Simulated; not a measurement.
## Nudged elastic band run: Sn₈BrO₁₆

The input (input.yaml):

```yaml
crystal:
  lattice:
    - [6.700544, 0.0, 0.0]
    - [0.0, 6.373, 0.0]
    - [0.0, 0.0, 17.403989]
  atoms:
    - { symbol: Sn, position: [0.0, 0.0, 0.0574581] }
    - { symbol: Sn, position: [0.5, 0.25, 0.0574581] }
    - { symbol: O, position: [-0.00730616, 0.00263114, 0.17310173] }
    - { symbol: O, position: [0.1935, 0.25, 0.0574581] }
    - { symbol: O, position: [0.5, 0.0, 0.1319557] }
    - { symbol: O, position: [0.8065, 0.25, 0.0574581] }
    - { symbol: Sn, position: [0.49615511, -0.00033831, 0.25752896] }
    - { symbol: Sn, position: [-0.00086032, 0.25006822, 0.26102014] }
    - { symbol: O, position: [0.48957794, -0.02970765, 0.38072878] }
    - { symbol: O, position: [0.68741036, 0.25006228, 0.25970493] }
    - { symbol: O, position: [1.00911251, -0.00335993, 0.3284928] }
    - { symbol: O, position: [0.30779034, 0.25001675, 0.24780476] }
    - { symbol: Sn, position: [0.0, 0.5, 0.0574581] }
    - { symbol: Sn, position: [0.5, 0.75, 0.0574581] }
    - { symbol: O, position: [-0.00732335, 0.49742264, 0.1731056] }
    - { symbol: O, position: [0.1935, 0.75, 0.0574581] }
    - { symbol: O, position: [0.5, 0.5, 0.1319557] }
    - { symbol: O, position: [0.8065, 0.75, 0.0574581] }
    - { symbol: Sn, position: [0.49610256, 0.50041894, 0.25752305] }
    - { symbol: Sn, position: [-0.00336139, 0.7500646, 0.25712067] }
    - { symbol: O, position: [0.48961435, 0.52983723, 0.38073355] }
    - { symbol: O, position: [0.68829077, 0.75001633, 0.24972355] }
    - { symbol: O, position: [1.00923308, 0.50349699, 0.3284949] }
    - { symbol: O, position: [0.30632184, 0.75006005, 0.24318309] }
    - { symbol: Br, position: [0.35331459, 0.75005429, 0.41156427] }
magnetization:
  spin_polarized: true
basis:
  ecutwfc: 420.0
kpoints:
  mp_grid: { grid: [2, 2, 1] }
hamiltonian:
  xc: pbe
  pseudopotentials: { kind: paw, paw: { folder: soft_1 } }
scf:
  occupations: { method: gaussian, width: 0.05 }
  lower_state_search: "off"
  max_iter: 63
neb:
  images: 3
  f_tol: 0.05
  max_iterations: 36
  order_check: false
  spring: 50.0
  optimiser: fire
  constraints: [{ sites: [0, 1, 3, 4, 5, 12, 13, 15, 16, 17] }]
  final_atoms:
    - { symbol: Sn, position: [0.0, 0.0, 0.0574581] }
    - { symbol: Sn, position: [0.5, 0.25, 0.0574581] }
    - { symbol: O, position: [-0.00732335, -0.00257736, 0.1731056] }
    - { symbol: O, position: [0.1935, 0.25, 0.0574581] }
    - { symbol: O, position: [0.5, 0.0, 0.1319557] }
    - { symbol: O, position: [0.8065, 0.25, 0.0574581] }
    - { symbol: Sn, position: [0.49610256, 0.00041894, 0.25752305] }
    - { symbol: Sn, position: [-0.00336139, 0.2500646, 0.25712067] }
    - { symbol: O, position: [0.48961435, 0.02983723, 0.38073355] }
    - { symbol: O, position: [0.68829077, 0.25001633, 0.24972355] }
    - { symbol: O, position: [1.00923308, 0.00349699, 0.3284949] }
    - { symbol: O, position: [0.30632184, 0.25006005, 0.24318309] }
    - { symbol: Sn, position: [0.0, 0.5, 0.0574581] }
    - { symbol: Sn, position: [0.5, 0.75, 0.0574581] }
    - { symbol: O, position: [-0.00730616, 0.50263114, 0.17310173] }
    - { symbol: O, position: [0.1935, 0.75, 0.0574581] }
    - { symbol: O, position: [0.5, 0.5, 0.1319557] }
    - { symbol: O, position: [0.8065, 0.75, 0.0574581] }
    - { symbol: Sn, position: [0.49615511, 0.49966169, 0.25752896] }
    - { symbol: Sn, position: [-0.00086032, 0.75006822, 0.26102014] }
    - { symbol: O, position: [0.48957794, 0.47029235, 0.38072878] }
    - { symbol: O, position: [0.68741036, 0.75006228, 0.25970493] }
    - { symbol: O, position: [1.00911251, 0.49664007, 0.3284928] }
    - { symbol: O, position: [0.30779034, 0.75001675, 0.24780476] }
    - { symbol: Br, position: [0.35331459, 1.25005429, 0.41156427] }
```

Command:

```bash
$ dft run input.yaml --threads 4 --pin off --max-ram 10240MiB --backend cpu --events-out ev --progress --plain --runs-dir out
```

Output, in part (warnings, iteration lines):

```
NEB end point (image 0): max|allowed force component| = 2.419e-2 eV/Å (the criterion of neb.relax_end_points is 1.000e-2)
NEB end point (image 4): max|allowed force component| = 2.419e-2 eV/Å (the criterion of neb.relax_end_points is 1.000e-2)
NEB iter   1: max|band force component| = 1.330e2 eV/Å  barrier→ = 31.2153 eV  barrier← = 31.2153 eV  Δτ_max = 0.2000 Å  (108 SCF iters)
NEB iter   2: max|band force component| = 1.983e1 eV/Å  barrier→ = 5.3434 eV  barrier← = 5.3434 eV  Δτ_max = 0.2000 Å  (60 SCF iters)
NEB iter   3: max|band force component| = 2.130e0 eV/Å  barrier→ = 2.9663 eV  barrier← = 2.9663 eV  Δτ_max = 0.0082 Å  (62 SCF iters)
NEB iter   4: max|band force component| = 1.736e0 eV/Å  barrier→ = 2.9209 eV  barrier← = 2.9209 eV  Δτ_max = 0.0141 Å  (40 SCF iters)
NEB iter   5: max|band force component| = 1.559e0 eV/Å  barrier→ = 2.8464 eV  barrier← = 2.8464 eV  Δτ_max = 0.0187 Å  (42 SCF iters)
NEB iter   6: max|band force component| = 1.268e0 eV/Å  barrier→ = 2.7670 eV  barrier← = 2.7670 eV  Δτ_max = 0.0235 Å  (42 SCF iters)
NEB iter   7: max|band force component| = 1.214e0 eV/Å  barrier→ = 2.7053 eV  barrier← = 2.7053 eV  Δτ_max = 0.0258 Å  (43 SCF iters)
NEB iter   8: max|band force component| = 1.280e0 eV/Å  barrier→ = 2.6750 eV  barrier← = 2.6750 eV  Δτ_max = 0.0251 Å  (43 SCF iters)
[... lines left out ...]
NEB iter  33: max|band force component| = 2.665e-1 eV/Å  barrier→ = 2.5446 eV  barrier← = 2.5446 eV  CI = image 2  Δτ_max = 0.0136 Å  (39 SCF iters)
Error: NEB band did not converge after 36 iterations: max|band force component| = 2.20e-1 eV/Å (threshold 5.0e-2); raise `neb.max_iterations` in a new run, which can start from the last band evaluated (`neb.initial_path`, with `crystal.atoms` and `neb.final_atoms` set to its first and last images), …
```

It did not converge within its limit. The band didn't meet its force threshold, so its energies are provisional: the largest band force was still 0.22 eV/Å, and over the last iterations the top stayed at 2.54 eV. Limits of this set-up: coarse k mesh, thin slab, slab without dipole correction.

Final band:

| image | path coordinate (Å) | energy (eV) |
| --- | --- | --- |
| 0 | 0.00 | 0.00 |
| 1 | 0.99 | 1.44 |
| 2 | 1.97 | 2.53 |
| 3 | 2.96 | 1.44 |
| 4 | 3.95 | 0.00 |

Run time: 26 min on 4 threads of Arm Neoverse V1 (shared host), peak memory 3.9 GiB.
